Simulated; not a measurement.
# C8H10: energies up the ladder

The task here is to estimate one member of a computed series from the others.

Computed with an electronic-structure code (the levels named in each step, unless a step's input says otherwise).

**The system as given**

Bond lengths (14 of 18 bonds, heavy atoms first): C1–C2 1.499 Å, C2–C3 1.389 Å, C3–C4 1.383 Å, C4–C5 1.383 Å, C5–C6 1.389 Å, C6–C7 1.499 Å, C2–C8 1.388 Å, C6–C8 1.388 Å, C1–H9 1.088 Å, C1–H10 1.091 Å, C1–H11 1.088 Å, C3–H12 1.081 Å, C4–H13 1.081 Å, C5–H14 1.081 Å. Angles (14 of 30 angles, heavy atoms first): C1–C2–C3 120.7°, C1–C2–C8 120.6°, C3–C2–C8 118.7°, C2–C3–C4 120.3°, C3–C4–C5 120.3°, C4–C5–C6 120.4°, C5–C6–C7 120.7°, C5–C6–C8 118.7°, C7–C6–C8 120.6°, C2–C8–C6 121.5°, C2–C1–H9 110.9°, C2–C1–H10 110.0°, C2–C1–H11 110.9°, C2–C3–H12 119.7°.

Coordinates:

```xyz
18

C    -2.4005   -1.2746    0.0809
C    -1.1770   -0.4131   -0.0140
C    -1.2854    0.9422   -0.2971
C    -0.1533    1.7344   -0.3665
C     1.0970    1.1840   -0.1522
C     1.2285   -0.1681    0.1368
C     2.5822   -0.7757    0.3524
C     0.0839   -0.9510    0.2026
H    -3.1935   -0.8926   -0.5580
H    -2.7708   -1.2858    1.1068
H    -2.1772   -2.2995   -0.2068
H    -2.2607    1.3775   -0.4639
H    -0.2467    2.7875   -0.5897
H     1.9785    1.8070   -0.2091
H     2.5246   -1.6204    1.0352
H     2.9854   -1.1354   -0.5951
H     3.2763   -0.0418    0.7555
H     0.1769   -2.0051    0.4276
```

Set-up of the first run:

Input file input.yaml:

```yaml
crystal:
  periodic: [false, false, false]
  atoms:
    - { symbol: C, position_ang: [-2.41362938, -1.27825837, 0.08729693] }
    - { symbol: C, position_ang: [-1.18929983, -0.41512885, -0.0192662] }
    - { symbol: C, position_ang: [-1.29390924, 0.94925292, -0.31062507] }
    - { symbol: C, position_ang: [-0.15481239, 1.74799168, -0.36982265] }
    - { symbol: C, position_ang: [1.10379686, 1.19700635, -0.14329979] }
    - { symbol: C, position_ang: [1.24067682, -0.16567696, 0.14264739] }
    - { symbol: C, position_ang: [2.59580333, -0.77927765, 0.34870058] }
    - { symbol: C, position_ang: [0.08409187, -0.94986372, 0.20129452] }
    - { symbol: H, position_ang: [-3.22286933, -0.9126259, -0.5615588] }
    - { symbol: H, position_ang: [-2.80179338, -1.28651414, 1.11985323] }
    - { symbol: H, position_ang: [-2.19869652, -2.32116371, -0.18799699] }
    - { symbol: H, position_ang: [-2.27880631, 1.38926487, -0.49065904] }
    - { symbol: H, position_ang: [-0.24915788, 2.81335763, -0.59534324] }
    - { symbol: H, position_ang: [1.99357918, 1.83111236, -0.19066574] }
    - { symbol: H, position_ang: [2.54953286, -1.64423805, 1.02643778] }
    - { symbol: H, position_ang: [3.01704528, -1.13523466, -0.6066848] }
    - { symbol: H, position_ang: [3.30791919, -0.05349573, 0.76788053] }
    - { symbol: H, position_ang: [0.17859889, -2.0170781, 0.42721134] }
basis:
  gaussian: { orbitals: def2-SVP }
hamiltonian:
  xc: pbe0
  dispersion: d4
phonons: {}
```

Started as:

```sh
> dft run input.yaml --threads 8 --pin off --max-ram 22528MiB --backend cpu --events-out ev --progress --plain --runs-dir out
```

Steps of the session up to this table: Frequencies, PBE0-D4/def2-SVP; Single point, PBE-D4/def2-TZVPP; Single point, r2SCAN-D4/def2-TZVPP; Single point, B3LYP-D4/def2-TZVPP; Single point, wB97M-V/def2-TZVPP; Single point, B2PLYP/def2-TZVPP; Single point, PBE0-D4/def2-TZVPP; Single point, LDA/def2-TZVPP; Single point, PBE0-D4/def2-SVP; Single point, PBE-D4/def2-SVP; The cation of multiplicity 2 at the same geometry, PBE0-D4/def2-TZVPP; The cation of multiplicity 2 at the same geometry, PBE-D4/def2-TZVPP; The cation of multiplicity 2 at the same geometry, r2SCAN-D4/def2-TZVPP; The cation of multiplicity 2 at the same geometry, B3LYP-D4/def2-TZVPP; The cation of multiplicity 2 at the same geometry, wB97M-V/def2-TZVPP; The cation of multiplicity 2 at the same geometry, B2PLYP/def2-TZVPP.

One of the session's tables, all rows but one given; the rest of the session is left out.

It belongs to the step «Vertical ionisation energy». 

| level | vertical ionisation energy (eV) | from B2PLYP/def2-TZVPP (eV) |
| --- | --- | --- |
| PBE0-D4/def2-TZVPP | 8.563 | -0.054 |
| PBE-D4/def2-TZVPP | 8.513 | -0.104 |
| r2SCAN-D4/def2-TZVPP | 8.451 | -0.166 |
| B3LYP-D4/def2-TZVPP | 8.596 | -0.020 |
| wB97M-V/def2-TZVPP | ? | ? |
| B2PLYP/def2-TZVPP | 8.617 | +0.000 |

Estimate the missing values for wB97M-V/def2-TZVPP.

The run gave: vertical ionisation energy (eV): 8.609; from B2PLYP/def2-TZVPP (eV): -0.007. In the column «vertical ionisation energy (eV)» it lies between B3LYP-D4/def2-TZVPP (8.596) and B2PLYP/def2-TZVPP (8.617).

Limits of these values: Warnings in the runs' records: vibrations at or below zero.

Timing: 15 of the runs behind this (inputs of 18 atoms) took 2.6 to 98 s of wall time each (median 15 s), on 8 threads of Intel Xeon at 2.5 GHz (Skylake/Cascade Lake). Among them: PBE-D4/def2-SVP single point, 2.6 s; LDA/def2-TZVPP single point, 4.5 s; PBE-D4/def2-TZVPP single point, 5.5 s; PBE0-D4/def2-TZVPP single point, 7.5 s; r2SCAN-D4/def2-TZVPP single point, 7.8 s; B2PLYP/def2-TZVPP single point, 19 s. The times give a sense of scale, and aren't a controlled comparison. The hosts were shared with other jobs. The program was a development build.
